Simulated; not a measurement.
# AlCuBr4: a trial structure relaxed

Aim: relax AlCuBr4 from this start, HoCdCu4 type (F-43m, No. 216), and see where it ends.

Program: an electronic-structure code. Level of theory: DFT PBE, scalar-relativistic, plane waves, PAW. These are calculated values, not measurements.

1 further run of the same task is left out (it didn't finish).

## (1) The structure to begin with

The structure is cubic, space group F-43m (No. 216). Conventional cell: a = 8.768 Å, b = 8.768 Å, c = 8.768 Å, α = 90.00°, β = 90.00°, γ = 90.00°. Al (site symmetry -43m) is surrounded by 12 Br at 3.64 Å and 4 Cu at 3.80 Å. Cu (site symmetry -43m) is surrounded by 12 Br at 3.63 Å and 4 Al at 3.80 Å. Br (site symmetry 3m) has 6 Br at 3.08 to 3.12 Å and 3 Cu at 3.63 Å and 3 Al at 3.64 Å in its first shell of neighbours.

Coordinates:

```
CELL_PARAMETERS angstrom
0.00000 4.38397 4.38397
4.38397 0.00000 4.38397
4.38397 4.38397 0.00000
ATOMIC_POSITIONS crystal
Al 0.25000 0.25000 0.25000
Cu 0.00000 0.00000 0.00000
Br 0.62577 0.12269 0.62577
Br 0.62577 0.62577 0.12269
Br 0.62577 0.62577 0.62577
Br 0.12269 0.62577 0.62577
```

## (2) A first look at the start

File input.yaml:

```yaml
crystal:
  lattice:
    - [0.0, 4.3839720783, 4.3839720783]
    - [4.3839720783, 0.0, 4.3839720783]
    - [4.3839720783, 4.3839720783, 0.0]
  atoms:
    - { symbol: Al, position: [0.25, 0.25, 0.25] }
    - { symbol: Cu, position: [0.0, 0.0, 0.0], spin: 1.0 }
    - { symbol: Br, position: [0.62577, 0.12269, 0.62577] }
    - { symbol: Br, position: [0.62577, 0.62577, 0.12269] }
    - { symbol: Br, position: [0.62577, 0.62577, 0.62577] }
    - { symbol: Br, position: [0.12269, 0.62577, 0.62577] }
basis:
  ecutwfc: 420
kpoints:
  mp_grid: { grid: [4, 4, 4] }
hamiltonian:
  xc: pbe
scf:
  occupations: { method: gaussian, width: 0.1 }
  lower_state_search: "off"
output:
  forces: true
  stress: true
  eigenvalues: true
  populations: true
magnetization:
  spin_polarized: true
```

The run is started by

```console
> dft run input.yaml --threads 1 --pin off --max-ram 2560MiB --backend cpu --events-out ev --progress --plain --runs-dir out
```

The log of the run (excerpt; [...] marks lines left out):

```text
Warning: RAYON_NUM_THREADS=1 ignored (pool sized by the plan → 1); use --threads N
[...]
Pseudopotentials: kind: paw
Pseudopotential: Al, paw, valence charge 3, recommended cutoff 420 eV (normal), Al.paw
Pseudopotential: Cu, paw, valence charge 19, recommended cutoff 420 eV (normal), Cu.paw
Pseudopotential: Br, paw, valence charge 7, recommended cutoff 420 eV (normal), Br.paw
Functional definition: PBE
[...]
Crystal: 6 atoms, lattice volume = 168.513 Å³
Basis set: ecut = 420 eV, 3287 PW (Γ), exchange–correlation on 90×90×90 points (8 copies of the dense FFT grid, shifted against one another)
Bands: 32, of which v1, the nominal top of the filled ones, is band 25 counted from 1 (24 counted from 0)
Symmetry: 24 space group operations
Space group: F-43m (ITA 216), of the structure as read, at distance tolerance 5.5e-5 Å
[...]
WARN: the starting moments were not kept: the SCF closed with an absolute magnetisation of 9.0e-5 μB, where they sum to 1 μB in size (1 site). That is at most 0.1 of that sum. Measured as dr2_m measures the in/out step, that magnetisation stands 4.5e-10 eV from none, at or under the [...]
--- Forces (eV/Å), atoms counted from 1 ---
  atom   1  Al    -0.00000000     0.00000000     0.00000000
  atom   2  Cu     0.00000000    -0.00000000    -0.00000000
  atom   3  Br    -0.02317196     0.02317196    -0.02317196
  atom   4  Br    -0.02317196    -0.02317196     0.02317196
  atom   5  Br     0.02317196     0.02317196     0.02317196
  atom   6  Br     0.02317196    -0.02317196    -0.02317196
[...]
--- Stress (GPa, compression-positive) ---
        1.275511       0.000000       0.000000
        0.000000       1.275511      -0.000000
       -0.000000      -0.000000       1.275511
  P = ⅓ Tr σ = 1.2755 GPa (12.755 kbar)
--- Band table (eV; the first three rows and the last of 16) ---
[...]
--- Löwdin populations: 6 sites ---
  site symbol       q [e]    m [muB]
     0     Al      2.8418    -0.0000
     1     Cu     18.5093    -0.0000
     2     Br      7.1169     0.0000
     3     Br      7.1169     0.0000
     4     Br      7.1169     0.0000
     5     Br      7.1169     0.0000
  spilling = 0.003623 (of n_electrons = 50.000000)
```

Run time: 19 s. Hardware: 1 thread of Arm Neoverse V1, shared host; peak memory 0.41 GiB.

Site by site:

```csv
atom,Löwdin electrons
Al1,2.84
Cu2,18.51
Br3,7.12
Br4,7.12
Br5,7.12
Br6,7.12
```

The Löwdin counts miss 0.18 of the 50 electrons, which the atomic orbitals do not span, so they are no charges.

Read-out: pressure 1.3 GPa, largest force 0.04 eV/Å, gap on this mesh none (metal). By this gap the next run takes a mesh of 8×8×8.

(Continued in part 2 of 3.)
